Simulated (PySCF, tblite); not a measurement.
# C₃H₁₃B₂N₃Si: geometry, infrared bands and NMR shifts

What infrared bands and NMR shifts should C₃H₁₃B₂N₃Si (`BN1[SiH2]CNB1N(C)C`) show?

Programs: tblite 0.8.0 and PySCF 2.14.0, with density-fitted response routines of our own. Each step states its level of theory. These are calculated values for one molecule in the gas phase, unless marked as measured. Atoms are numbered from 0 throughout.

### 1 Starting geometry

22 atoms, charge 0, multiplicity 1; geometry from: force field or distance geometry start.

Bonds of the start (Å): B0–N1 1.51, N1–Si2 1.77, Si2–C3 1.84, C3–N4 1.46, N4–B5 1.54, B5–N6 1.55, N6–C7 1.48, N6–C8 1.47, B5–N1 1.53, B0–H9 1.19, B0–H10 1.18, Si2–H11 1.48, Si2–H12 1.48, C3–H13 1.10, C3–H14 1.11, N4–H15 1.05, C7–H16 1.11, C7–H17 1.12, C7–H18 1.12, C8–H19 1.11, C8–H20 1.12, C8–H21 1.11.

### 2 Geometry optimisation with GFN2-xTB

The job: settings as JSON, then the geometry in Å.

```
{"job": {"kind": "relax", "xc": "GFN2-xTB", "basis": "xTB"}, "charge": 0, "multiplicity": 1}
B     -1.588700     1.839200    -0.321600
N     -1.357500     0.639500     0.571300
Si    -2.459000    -0.657500     0.089400
C     -1.312400    -1.720000    -0.884200
N      0.050600    -1.327400    -0.523000
B     -0.006600     0.026900     0.202500
N      1.297000     0.767100     0.583100
C      2.090300    -0.030900     1.539200
C      2.091800     1.053500    -0.615500
H     -2.031800     2.836900     0.149800
H     -1.502700     1.755900    -1.500400
H     -3.584300    -0.171100    -0.746000
H     -2.952900    -1.371200     1.285600
H     -1.474600    -1.558300    -1.962400
H     -1.493800    -2.790600    -0.637600
H      0.436900    -2.022200     0.157400
H      2.967600     0.550700     1.878800
H      2.441400    -0.989600     1.075400
H      1.480200    -0.268400     2.445300
H      2.407800     0.125600    -1.130900
H      1.496700     1.693000    -1.316900
H      2.993600     1.638300    -0.340300
```

Run with:

```bash
OMP_NUM_THREADS=1 python probes_run.py task.json out
```

One launch serves the whole session: the jobs run in the order shown.

What it wrote:

```text
step      E/eV     max force
  0    -708.64436    3.044
  1    -709.03370    2.261
  2    -709.34886    1.115
  3    -709.44770    0.847
  4    -709.54850    0.729
  5    -709.62244    0.837
  6    -709.72764    1.231
  7    -709.82746    1.207
  8    -709.91665    0.800
  9    -709.98105    0.647
 10    -710.02756    0.654
 11    -710.05634    0.808
 12    -710.08630    0.631
 13    -710.11378    0.353
 14    -710.14576    0.404
 15    -710.16087    0.357
 16    -710.18987    0.374
 17    -710.21289    0.358
 18    -710.25339    0.637
 19    -710.29679    0.953
 20    -710.35776    0.759
 21    -710.41062    0.570
 22    -710.45252    0.519
 23    -710.49694    0.670
 24    -710.53723    0.534
 25    -710.56928    0.529
 26    -710.60089    0.497
 27    -710.64397    0.638
 28    -710.67908    0.608
 29    -710.71477    0.357
 30    -710.73828    0.319
 31    -710.77340    0.471
 32    -710.79866    0.547
 33    -710.83559    0.422
 34    -710.85483    0.303
 35    -710.87268    0.463
 36    -710.88866    0.426
 37    -710.90455    0.262
 38    -710.91730    0.200
 39    -710.92334    0.187
 40    -710.92994    0.129
 41    -710.93448    0.133
 42    -710.93956    0.166
 43    -710.94395    0.155
 44    -710.94822    0.144
 45    -710.95208    0.141
 46    -710.95664    0.140
 47    -710.96175    0.158
 48    -710.96662    0.153
 49    -710.97069    0.155
 50    -710.97494    0.130
 51    -710.98003    0.157
 52    -710.98682    0.213
 53    -710.99594    0.246
 54    -711.00857    0.307
 55    -711.02624    0.351
 56    -711.04797    0.404
 57    -711.06877    0.364
 58    -711.08398    0.234
 59    -711.09174    0.205
 60    -711.09781    0.295
 61    -711.10693    0.290
 62    -711.12644    0.224
 63    -711.13963    0.215
 64    -711.15313    0.293
 65    -711.16583    0.299
 66    -711.19217    0.345
 67    -711.20936    0.339
 68    -711.22291    0.306
 69    -711.23447    0.277
 70    -711.24385    0.215
 71    -711.25259    0.222
 72    -711.26133    0.200
 73    -711.26795    0.173
 74    -711.27341    0.121
 75    -711.27750    0.172
 76    -711.28071    0.137
 77    -711.28325    0.115
 78    -711.28516    0.110
 79    -711.28681    0.100
 80    -711.28828    0.096
 81    -711.29046    0.076
 82    -711.29195    0.074
 83    -711.29365    0.082
 84    -711.29474    0.079
 85    -711.29565    0.065
 86    -711.29641    0.057
 87    -711.29707    0.056
 88    -711.29764    0.036
 89    -711.29811    0.038
 90    -711.29850    0.033
 91    -711.29883    0.034
 92    -711.29915    0.037
 93    -711.29953    0.035
 94    -711.30000    0.061
 95    -711.30053    0.069
 96    -711.30115    0.060
 97    -711.30191    0.059
 98    -711.30283    0.060
 99    -711.30376    0.062
100    -711.30454    0.063
101    -711.30508    0.042
102    -711.30551    0.045
103    -711.30593    0.049
104    -711.30643    0.050
105    -711.30700    0.054
106    -711.30762    0.064
107    -711.30823    0.058
108    -711.30877    0.042
109    -711.30920    0.036
110    -711.30953    0.035
111    -711.30974    0.034
112    -711.30990    0.039
113    -711.31005    0.028
114    -711.31022    0.024
115    -711.31040    0.026
116    -711.31055    0.025
117    -711.31068    0.025
118    -711.31080    0.024
119    -711.31092    0.023
120    -711.31106    0.023
121    -711.31119    0.027
122    -711.31130    0.025
123    -711.31140    0.022
124    -711.31151    0.027
125    -711.31162    0.025
126    -711.31173    0.022
127    -711.31183    0.023
128    -711.31191    0.020
129    -711.31200    0.023
130    -711.31209    0.023
131    -711.31216    0.016
132    -711.31222    0.014
133    -711.31226    0.011
134    -711.31229    0.012
135    -711.31232    0.014
136    -711.31236    0.012
137    -711.31240    0.016
138    -711.31245    0.019
139    -711.31253    0.020
140    -711.31262    0.019
141    -711.31271    0.018
142    -711.31278    0.021
143    -711.31285    0.023
144    -711.31293    0.022
145    -711.31303    0.019
146    -711.31310    0.014
147    -711.31313    0.011
148    -711.31315    0.009
```

The steps of the relaxation: (not every step is listed)

```csv
step,energy from step 0 (eV),largest force (eV/Å)
0,0.0000,3.0444
1,-0.3893,2.2606
2,-0.7045,1.1151
3,-0.8033,0.8471
4,-0.9041,0.7289
5,-0.9781,0.8369
6,-1.0833,1.2310
7,-1.1831,1.2074
8,-1.2723,0.8004
21,-1.7663,0.5704
34,-2.2105,0.3028
47,-2.3174,0.1585
60,-2.4534,0.2945
73,-2.6236,0.1730
86,-2.6521,0.0567
99,-2.6594,0.0618
112,-2.6655,0.0391
125,-2.6673,0.0246
138,-2.6681,0.0192
143,-2.6685,0.0231
144,-2.6686,0.0222
145,-2.6687,0.0190
146,-2.6687,0.0142
147,-2.6688,0.0109
148,-2.6688,0.0086
```

Distances of close pairs at the start and the end, largest changes first:

```csv
bond,before (Å),after (Å),change (Å)
B5–N6,1.547,1.412,-0.134
N4–B5,1.537,1.409,-0.128
B0–N1,1.513,1.402,-0.112
Si2–C3,1.842,1.909,+0.068
N1–B5,1.528,1.482,-0.046
N4–H15,1.046,1.006,-0.040
C8–H20,1.120,1.085,-0.035
N6–C7,1.477,1.444,-0.032
```

The end geometry stands in the next job.

### 3 Infrared spectrum with GFN2-xTB

The job: settings as JSON, then the geometry in Å.

```
{"job": {"kind": "ir", "xc": "GFN2-xTB", "basis": "xTB"}, "charge": 0, "multiplicity": 1}
B     -1.375538     1.956672     0.001457
N     -1.176616     0.589120    -0.231947
Si    -2.487689    -0.486883    -0.659979
C     -1.622334    -2.033564     0.050733
N     -0.268380    -1.572924     0.282216
B      0.028333    -0.207265     0.101939
N      1.344182     0.300167     0.179319
C      2.436549    -0.437915     0.769376
C      1.802446     1.518590    -0.443412
H     -2.396483     2.438196    -0.330466
H     -0.572979     2.609444     0.552159
H     -2.663535    -0.552526    -2.118571
H     -3.738222    -0.169308     0.032676
H     -1.621645    -2.877723    -0.646131
H     -2.079356    -2.393653     0.981604
H      0.398178    -2.289338     0.516445
H      3.039623     0.229336     1.394122
H      3.094359    -0.868413     0.002386
H      2.059547    -1.239802     1.398493
H      2.641435     1.299680    -1.116185
H      0.999305     1.964774    -1.020917
H      2.148410     2.242719     0.303833
```

What it wrote:

```text
mode    cm-1     km/mol
  1      62.6      0.34
  2      89.4      1.07
  3     111.9      1.54
  4     130.0      0.63
  5     188.7      0.40
  6     196.7      0.73
  7     230.8      0.74
  8     277.7      1.86
  9     288.0      2.82
 10     328.9      1.89
 11     382.2      1.99
 12     400.5      3.99
 13     433.3     14.82
 14     466.1     24.87
 15     494.5     74.76
 16     529.0     26.02
 17     543.8      4.48
 18     556.8    110.01
 19     634.2     35.49
 20     677.9     90.43
 21     759.1    144.70
 22     771.7    165.05
 23     785.4     44.91
 24     793.5    113.96
 25     869.6    149.77
 26     941.4     15.59
 27    1022.8     24.58
 28    1052.3     19.94
 29    1078.9     48.81
 30    1099.0      0.30
 31    1128.6      5.81
 32    1134.6    172.46
 33    1165.8     19.62
 34    1185.1      8.52
 35    1203.0     28.39
 36    1222.5     50.15
 37    1242.0     78.69
 38    1350.5    299.43
 39    1364.1    153.50
 40    1411.9     14.74
 41    1417.6     88.61
 42    1460.1    363.29
 43    1484.9     16.83
 44    1490.8     10.29
 45    1497.0      6.69
 46    1499.8     12.01
 47    1517.7    112.06
 48    2196.8    387.48
 49    2251.3    298.33
 50    2570.4    225.06
 51    2615.8    188.10
 52    2862.2     87.65
 53    2878.0     84.07
 54    2887.1     57.80
 55    2918.7    115.69
 56    2920.9     33.25
 57    2935.8     94.53
 58    3037.6     30.86
 59    3060.0     19.85
 60    3474.6     10.38
```

The strongest bands and the atoms that carry them (share of the mass-weighted mode):

```csv
cm⁻¹,km/mol,atoms
772,165.1,"H11 45 %, H12 32 %"
1135,172.5,B5 21 %
1350,299.4,"B0 38 %, N1 36 %"
1460,363.3,"B5 26 %, N6 14 %"
2197,387.5,H11 95 %
2251,298.3,H12 95 %
2570,225.1,H9 92 %
2616,188.1,H10 90 %
```

### 4 NMR shieldings: PBE0/pcSseg-1

Same as in step 3 but for these lines:

```diff
@@ -1,2 +1,2 @@
-{"job": {"kind": "ir", "xc": "GFN2-xTB", "basis": "xTB"}, "charge": 0, "multiplicity": 1}
+{"job": {"kind": "nmr", "xc": "PBE0", "basis": "pcSseg-1"}, "charge": 0, "multiplicity": 1}
 B     -1.375538     1.956672     0.001457
```

Method: GIAO PBE0/pcSseg-1 NMR shielding, non-relativistic, gas phase.

What it wrote:

```text
coarse grid: 18304 points
cycle   1  E = -625.0377810517  dE =  1.067e+00  |g| = 5.310e-01  |ddm| = 4.071e+00
cycle   2  E = -624.9926756879  dE =  4.511e-02  |g| = 7.039e-01  |ddm| = 1.121e+00
cycle   3  E = -625.1058525591  dE = -1.132e-01  |g| = 9.855e-02  |ddm| = 6.927e-01
cycle   4  E = -625.1078025393  dE = -1.950e-03  |g| = 3.634e-02  |ddm| = 8.995e-02
cycle   5  E = -625.1080798031  dE = -2.773e-04  |g| = 1.147e-02  |ddm| = 3.298e-02
cycle   6  E = -625.1081069881  dE = -2.718e-05  |g| = 3.028e-03  |ddm| = 1.074e-02
cycle   7  E = -625.1081089054  dE = -1.917e-06  |g| = 4.766e-04  |ddm| = 2.399e-03
final grid: 170784 points
cycle   8  E = -625.1515116954  dE = -4.823e-05  |g| = 1.020e-02  |ddm| = 3.034e-02
cycle   9  E = -625.1514968802  dE =  1.482e-05  |g| = 1.312e-02  |ddm| = 1.930e-02
cycle  10  E = -625.1515363629  dE = -3.948e-05  |g| = 1.519e-03  |ddm| = 1.092e-02
cycle  11  E = -625.1515368718  dE = -5.089e-07  |g| = 3.164e-04  |ddm| = 1.170e-03
cycle  12  E = -625.1515368919  dE = -2.010e-08  |g| = 1.099e-04  |ddm| = 3.102e-04
cycle  13  E = -625.1515368944  dE = -2.576e-09  |g| = 3.216e-05  |ddm| = 1.040e-04
cycle  14  E = -625.1515368946  dE = -1.917e-10  |g| = 7.542e-06  |ddm| = 2.741e-05
converged SCF energy = -625.1515368946

GIAO shielding tensors (ppm)
atom      isotropic    diamagn.    paramagn.     s11        s22        s33       span
  0 B       53.465     196.453    -142.988     18.410     22.407    119.578    101.168
  1 N      122.110     329.246    -207.136    -11.573    125.591    252.311    263.885
  2 Si     364.003     880.586    -516.582    317.530    356.367    418.113    100.583
  3 C      156.769     247.993     -91.223    136.897    139.597    193.814     56.917
  4 N      197.646     325.883    -128.237    156.790    196.093    240.055     83.265
  5 B       75.520     198.110    -122.590     52.578     84.054     89.928     37.350
  6 N      210.317     327.021    -116.704    161.594    223.596    245.760     84.166
  7 C      146.377     245.441     -99.064    125.055    129.251    184.826     59.771
  8 C      143.637     245.732    -102.095    124.480    127.956    178.475     53.995
  9 H       26.151      30.682      -4.531     23.928     25.798     28.727      4.798
 10 H       25.958      32.654      -6.696     22.711     25.641     29.523      6.811
 11 H       26.524      29.231      -2.707     23.401     24.093     32.078      8.677
 12 H       26.535      29.073      -2.537     23.472     24.451     31.683      8.210
 13 H       28.831      28.800       0.031     24.071     26.844     35.579     11.508
 14 H       28.645      28.810      -0.166     23.376     26.453     36.105     12.729
 15 H       29.442      35.779      -6.337     19.798     31.475     37.054     17.255
 16 H       29.191      29.276      -0.085     24.989     26.662     35.923     10.934
 17 H       29.007      29.825      -0.818     24.732     26.663     35.625     10.893
 18 H       28.935      31.980      -3.045     23.697     29.209     33.900     10.202
 19 H       29.328      29.859      -0.531     25.210     26.829     35.944     10.734
 20 H       28.391      32.131      -3.740     23.241     29.108     32.825      9.584
 21 H       28.883      29.983      -1.100     24.613     26.316     35.720     11.107
```

Wall time 34 s (1 thread of Intel Xeon 6975P-C, shared host); peak memory 1.1 GiB.

Shifts follow as δ = σ(reference) − σ, with reference shieldings (ppm) from runs at the same level and on the same kind of geometry: 1H TMS 31.72, 13C TMS 186.9, 29Si TMS 349.2, 15N NH3 267.7, 11B BF3·OEt2 100.1. The references are single molecules in the gas phase, so shifts against H2O, NH3, PH3, H3PO4 or CFCl3 are not on the usual liquid scales and can be off by tens of ppm. Atoms listed in one row are averaged.

```csv
atoms,environment,σ (ppm),δ (ppm),δ scaled to CDCl3
"C7, C8",methyl carbon bonded to N,145.0,41.9,39.0
C3,sp3 CH2 bonded to N and Si,156.8,30.2,27.5
"H9, H10",hydrogen on a boron bonded to N,26.05,5.66,–
"H11, H12","hydrogen on a silicon bonded to C, N, in a 5-membered ring",26.53,5.19,–
"H13, H14",hydrogen on an sp3 CH2 bonded to N and Si,28.74,2.98,2.91
"H16, H17, H18, H19, H20, H21",hydrogen on a methyl carbon bonded to N,28.96,2.76,2.71
H15,"hydrogen on a nitrogen bonded to C, B, in a 5-membered ring",29.44,2.27,–
B0,"boron bonded to N, 2 H",53.5,46.6,–
B5,"boron bonded to 3 N, in a 5-membered ring",75.5,24.5,–
N1,"nitrogen bonded to 2 B, Si, in a 5-membered ring",122.1,145.6,–
N4,"nitrogen bonded to C, B, H, in a 5-membered ring",197.6,70.1,–
N6,"nitrogen bonded to 2 C, B",210.3,57.4,–
Si2,"silicon bonded to C, N, 2 H, in a 5-membered ring",364.0,-14.8,–
```

The scaled column applies a straight-line fit of computed shieldings to shifts measured in CDCl3 (root-mean-square error 0.16 ppm for H, 1.9 ppm for C).

The run also stored atomic charges by several schemes (e):

```csv
atoms,Mulliken,IAO,Hirshfeld,ESP fit
B0,0.12,-0.01,0.11,0.16
N1,-0.80,-0.56,-0.25,-0.15
Si2,0.74,0.91,0.40,0.45
C3,-0.31,-0.43,-0.11,-0.08
N4,-0.55,-0.43,-0.20,-0.46
B5,0.75,0.31,0.19,0.10
N6,-0.67,-0.27,-0.13,0.02
"C7, C8",-0.09,-0.29,-0.06,-0.37
```

Mayer bond orders: B0–N1 1.28, N1–Si2 0.91, Si2–C3 0.92, C3–N4 0.96, N4–B5 1.15, B5–N6 1.10, N6–C7 0.99, N6–C8 0.97, B5–N1 0.88.

Ring of atoms N1, Si2, C3, N4, B5: NICS(0) -3.9, NICS(1) -2.1, NICS(1)zz -0.6 ppm (means of both faces).

### 5 Outcome

| quantity | value |
| --- | --- |
| strongest single infrared mode (GFN2-xTB) | 2197 cm⁻¹, 387 km/mol |
| zero-point energy (GFN2-xTB) | 108.0 kcal/mol |
| 13C shifts against TMS (PBE0/pcSseg-1, means over atoms taken as alike) | 41.9, 30.2 ppm |
| 1H shifts against TMS (PBE0/pcSseg-1, means over atoms taken as alike) | 5.66, 5.19, 2.98, 2.76, 2.27 ppm |
| 11B shifts against BF3·OEt2 (PBE0/pcSseg-1) | 46.6, 24.5 ppm |
| 15N shifts against NH3 (PBE0/pcSseg-1) | 145.6, 70.1, 57.4 ppm |
| 29Si shifts against TMS (PBE0/pcSseg-1) | -14.8 ppm |

Over 148 steps the energy fell by 2.669 eV; of the close pairs, B5–N6 changed most, 1.547 to 1.412 Å. No mode is imaginary among the 60: a minimum at this level. The strongest single mode, at 2197 cm⁻¹, moves mainly H11. GFN2-xTB is a fitted tight-binding method: band positions and strengths are rough. Its intensities can rank the bands wrongly. At PBE0/pcSseg-1: Shielding is most anisotropic at N1 (span 264 ppm, paramagnetic term -207 ppm).
